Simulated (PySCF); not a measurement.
# Ds⁸²⁺: ionisation energy with spin-orbit coupling

Each state of darmstadtium is computed at each level; their differences give the ionisation energy. How far do the methods differ?

The numbers are computed with PySCF 2.14.0 (two-component X2C-1e, generalised determinants), except any that are marked as measured or tabulated.

## Step 1: The atom as given

```
Element                                   : darmstadtium (Z = 110)
Basis                                     : an uncontracted even-tempered set (14 s from 35 bohr⁻², ratio 2.8; 13 p from 45 bohr⁻², ratio 2.8; 8 d from 45 bohr⁻², ratio 2.8; 3 f from 160 bohr⁻², ratio 3)
Hamiltonian                               : two-component X2C-1e, Gaussian nucleus, no Breit or QED terms; spin-orbit coupling, run by run: off; screened by Boettger's factors
Core shells frozen in the correlated runs : [Ne] (for Ds⁸²⁺)
State 1                                   : Ds⁸²⁺: [Ar] 3d10
Needed too, but not shown                 : Ds⁸³⁺ [Ar] 3d9 (2D)
Methods                                   : GHF, GMP2
```

The outer shells:

Ds82+ [Ar] 3d10
```
[Ar] core
3d [↑↓][↑↓][↑↓][↑↓][↑↓]
```

A driver program built on PySCF's X2C-1e integrals ran all steps in one process from the settings above; there is no separate input file.

The integrals over 114 functions and the set-up took 0.56 s of CPU time.

## Step 2: Ds⁸²⁺, method by method

**GHF (spin-free)**

Standard output:

```text
cycle= 1 E= -37622.0601285471  delta_E= -3.76e+04  |FDS-SDF|= 0.206
cycle= 2 E= -37622.0622134702  delta_E= -0.00208  |FDS-SDF|= 0.013
cycle= 3 E= -37622.0622288594  delta_E= -1.54e-05  |FDS-SDF|= 0.000354
cycle= 4 E= -37622.0622288760  delta_E= -1.66e-08  |FDS-SDF|= 6e-06
```

It used 5.3 s of CPU time after the integrals (shared host).

Occupied spinors (without spin-orbit coupling the j labels only name the start):

```tsv
spinor shell	electrons	mean energy (eV)	weight of the nominal j	rms radius (bohr)
1s1/2	2	-190266.6	1.000	0.0111
2s1/2	2	-43477.4	1.000	0.0456
2p3/2	4	-34620.4	0.810	0.0463
2p1/2	2	-34620.4	0.620	0.0463
3s1/2	2	-15855.3	1.000	0.116
3p1/2	2	-13417.0	0.587	0.126
3p3/2	4	-13417.0	0.794	0.126
3d5/2	6	-11914.3	0.801	0.115
3d3/2	4	-11914.3	0.701	0.115
```

M_J = 0, ⟨J²⟩ = 0.000, ⟨L²⟩ = 0.000, ⟨S²⟩ = 0.000.

**GMP2 (spin-free)**

The driver printed no log here.

It used 3.7 s of CPU time after the integrals (shared host).

With 18 electrons correlated and 58 very high virtual spinors dropped, the MP2 correlation energy is -0.70274 hartree. Largest pairs: 3d3/2-3d5/2 -0.1862, 3d5/2-3d5/2 -0.1333, 3d5/2-3p3/2 -0.0680, 3d3/2-3d3/2 -0.0579, 3d3/2-3p3/2 -0.0458.

**GHF (screened spin-orbit)**

Standard output:

```text
cycle= 1 E= -37926.1834343634  delta_E= -3.79e+04  |FDS-SDF|= 1.97
cycle= 2 E= -37926.2719356555  delta_E= -0.0885  |FDS-SDF|= 0.0372
cycle= 3 E= -37926.2720237614  delta_E= -8.81e-05  |FDS-SDF|= 0.00205
cycle= 4 E= -37926.2720242073  delta_E= -4.46e-07  |FDS-SDF|= 5.12e-05
cycle= 5 E= -37926.2720242076  delta_E= -3.35e-10  |FDS-SDF|= 7.43e-07
```

CPU time 6 s on a shared host, the integrals not counted.

The outer occupied spinors:

```tsv
spinor shell	electrons	mean energy (eV)	weight of the nominal j	rms radius (bohr)
2s1/2	2	-43399.6	1.000	0.0457
2p1/2	2	-42221.3	1.000	0.0375
2p3/2	4	-32392.3	1.000	0.0496
3s1/2	2	-15834.3	1.000	0.116
3p1/2	2	-15335.2	1.000	0.109
3p3/2	4	-12828.4	1.000	0.132
3d3/2	4	-12182.6	1.000	0.112
3d5/2	6	-11734.9	1.000	0.117
```

M_J = 0, ⟨J²⟩ = 0.000, ⟨L²⟩ = 0.427, ⟨S²⟩ = 0.427.

**GMP2 (screened spin-orbit)**

This step left no log, only its results.

CPU time 2.6 s on a shared host, the integrals not counted.

With 18 electrons correlated and 58 very high virtual spinors dropped, the MP2 correlation energy is -0.70784 hartree. Largest pairs: 3d3/2-3d5/2 -0.1861, 3d5/2-3d5/2 -0.1315, 3d5/2-3p3/2 -0.0693, 3d3/2-3d3/2 -0.0580, 3d3/2-3p3/2 -0.0484.

## Step 3: Differences of total energies

Ionisation energy: Ds⁸²⁺ [Ar] 3d10 → Ds⁸³⁺ [Ar] 3d9 [3d3/2^4 3d5/2^5, M_J = 5/2].

```tsv
method	value (eV)	less the reference (eV)
GHF (spin-free)	11910.1	+180.1
GMP2 (spin-free)	11911.5	+181.5
GHF (screened spin-orbit)	11730.9	+0.9
GMP2 (screened spin-orbit)	11732.4	+2.4
```

Reference: 11730 ± 170 eV (theoretical estimate listed by NIST; NIST Atomic Spectra Database, ionization energies). For this ion Breit and QED terms and the two-electron picture change, all absent here, are large against electron correlation. The spin-free rows have the spin-orbit operator switched off.

The differences also use runs on Ds⁸³⁺ [Ar] 3d9 (2D), which are not shown here.

## Step 4: Outcome

| quantity | value |
| --- | --- |
| ionisation energy, Ds⁸²⁺ | GHF (spin-free) 11910.1, GMP2 (screened spin-orbit) 11732.4 eV; reference 11730 ± 170 |

The methods span 180.54 eV, from GHF (screened spin-orbit) (11730.9) to GMP2 (spin-free) (11911.5). The reference is uncertain or not like for like (spin-orbit coupling or other relativistic terms), so no ranking of close methods is drawn. Spin-orbit coupling moves the difference by -179.081 eV at GMP2. All values hold for this basis alone; no basis-set limit was taken.
